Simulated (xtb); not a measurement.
# C3H4OSi (SMILES C=C1[SiH2]C1=O): GFN1-xTB

Wanted: a structure relaxation of C3H4OSi. 

Program for the calculation: xtb 6.7.1 later snapshot.

## (1) The molecule

C3H4OSi: 9 atoms, total charge 0, spin state singlet. SMILES: `C=C1[SiH2]C1=O`. All atoms were displaced at random from a relaxed shape. The run starts from this shape.

Bond lengths: C1–C2 1.257 Å, C2–C4 1.531 Å, Si3–C4 1.864 Å, C4–O5 1.330 Å, C1–H6 1.062 Å, C1–H7 0.921 Å, Si3–H8 1.526 Å, Si3–H9 1.256 Å. Angles: C1–C2–C4 157.5°, C2–C4–Si3 72.0°, C2–C4–O5 132.0°, Si3–C4–O5 155.8°, C2–C1–H6 111.8°, C2–C1–H7 125.0°, C4–Si3–H8 99.6°, C4–Si3–H9 132.7°, H6–C1–H7 120.2°, H8–Si3–H9 115.5°. A long bond or contact: C2–Si3 2.014 Å.

## (2) A structure relaxation at GFN1-xTB

struc.xyz

```xyz
9
start
C     -1.27038     1.07688    -0.46319
C     -0.38817     0.18298    -0.40411
Si     0.54881    -0.72065     1.13229
C      0.95808    -0.49514    -0.67254
O      1.71661    -0.56544    -1.76299
H     -1.07548     1.77167    -1.24220
H     -1.84408     1.29869     0.22295
H      0.38839    -2.23808     1.16927
H      1.00428    -0.19975     2.18029
```

Launch:

```console
$ xtb --opt lax --gfn 1 -- struc.xyz > run.log
```

Log:

```text
* xtb version 6.7.1
[...]
          :  # basis functions                  34          :
[...]
          :  # electrons                        26          :
[...]
          :  Hamiltonian                  GFN1-xTB          :
[...]
          :  net charge                          0          :
          :  unpaired electrons                  0          :
[...]
   *** convergence criteria satisfied after 11 iterations ***
[...]
   *** GEOMETRY OPTIMIZATION CONVERGED AFTER 17 ITERATIONS ***
[...]
   *** convergence criteria satisfied after 3 iterations ***
[...]
         ::                     SUMMARY                     ::
         :::::::::::::::::::::::::::::::::::::::::::::::::::::
         :: total energy             -14.927784167265 Eh    ::
         :: gradient norm              0.001897920815 Eh/a0 ::
         :: HOMO-LUMO gap              1.475204226162 eV    ::
         ::.................................................::
         :: SCC energy               -15.104553078172 Eh    ::
         :: -> electrostatic           0.044122704226 Eh    ::
         :: repulsion energy           0.179772403707 Eh    ::
         :: dispersion energy         -0.003003492801 Eh    ::
         :: halogen bond corr.         0.000000000000 Eh    ::
         :: add. restraining           0.000000000000 Eh    ::
         :: total charge               0.000000000000 e     ::
         :::::::::::::::::::::::::::::::::::::::::::::::::::::
[...]
        13        2.0000           -0.3910466             -10.6409 (HOMO)
        14                         -0.3368338              -9.1657 (LUMO)
[...]
     #   Z sym  total        # sym  WBO       # sym  WBO       # sym  WBO
 ---------------------------------------------------------------------------
     1   6      3.978 --     2      1.789     7      0.975     6      0.970
                             3      0.121
     2   6      3.912 --     1      1.789     3      1.128     4      0.868
     3  14      4.182 --     2      1.128     4      0.974     8      0.914
                             9      0.911     1      0.121     5      0.110
     4   6      3.765 --     5      1.812     3      0.974     2      0.868
     5   8      2.083 --     4      1.812     3      0.110
     6   1      1.002 --     1      0.970
     7   1      1.009 --     1      0.975
     8   1      0.997 --     3      0.914
     9   1      0.998 --     3      0.911
 ---------------------------------------------------------------------------
[...]
          | TOTAL ENERGY              -14.927784167265 Eh   |
          | GRADIENT NORM               0.001897920815 Eh/α |
          | HOMO-LUMO GAP               1.475204226162 eV   |
           -------------------------------------------------
[...]
```

Standard error:

```text
normal termination of xtb
```

Run time: 0.12 s. Hardware: 1 thread of Arm Neoverse V1, shared host.

The path in brief:

```tsv
step	energy from the first frame kept (eV)
0	0.0000
1	-2.2675
2	-2.6991
3	-2.5550
4	-2.8053
5	-2.8257
6	-2.8481
7	-2.8585
8	-2.8658
9	-2.8720
10	-2.8761
11	-2.8802
12	-2.8807
13	-2.8828
14	-2.8837
15	-2.8846
16	-2.8849
```

After the run. Bond lengths: C1–C2 1.338 Å, C2–Si3 1.845 Å, C2–C4 1.571 Å, Si3–C4 1.873 Å, C4–O5 1.202 Å, C1–H6 1.087 Å, C1–H7 1.083 Å, Si3–H8 1.448 Å, Si3–H9 1.449 Å. Some angles: C1–C2–Si3 162.3°, C1–C2–C4 125.2°, Si3–C2–C4 66.0°, C2–Si3–C4 50.0°, C2–C4–Si3 64.1°, C2–C4–O5 129.5°, Si3–C4–O5 166.4°, C2–C1–H6 122.2°, C2–C1–H7 122.8°, C2–Si3–H8 114.8°.

## (3) Summary of results

At GFN1-xTB:

| quantity | value |
| --- | --- |
| total energy at the end | -14.92778 Eh |
| dipole moment | 4.21 D |
| HOMO energy | -10.64 eV |
| LUMO energy | -9.17 eV |
| HOMO–LUMO gap | 1.48 eV |
| dispersion energy | -7.89 kJ/mol |

At the final geometry: Bond lengths: C1–C2 1.338 Å, C2–Si3 1.845 Å, C2–C4 1.571 Å, Si3–C4 1.873 Å, C4–O5 1.202 Å, C1–H6 1.087 Å, C1–H7 1.083 Å, Si3–H8 1.448 Å, Si3–H9 1.449 Å. Some angles: C1–C2–Si3 162.3°, C1–C2–C4 125.2°, Si3–C2–C4 66.0°, C2–Si3–C4 50.0°, C2–C4–Si3 64.1°, C2–C4–O5 129.5°, Si3–C4–O5 166.4°, C2–C1–H6 122.2°, C2–C1–H7 122.8°, C2–Si3–H8 114.8°. The optimisation took 17 steps and changed the energy by -2.885 eV.
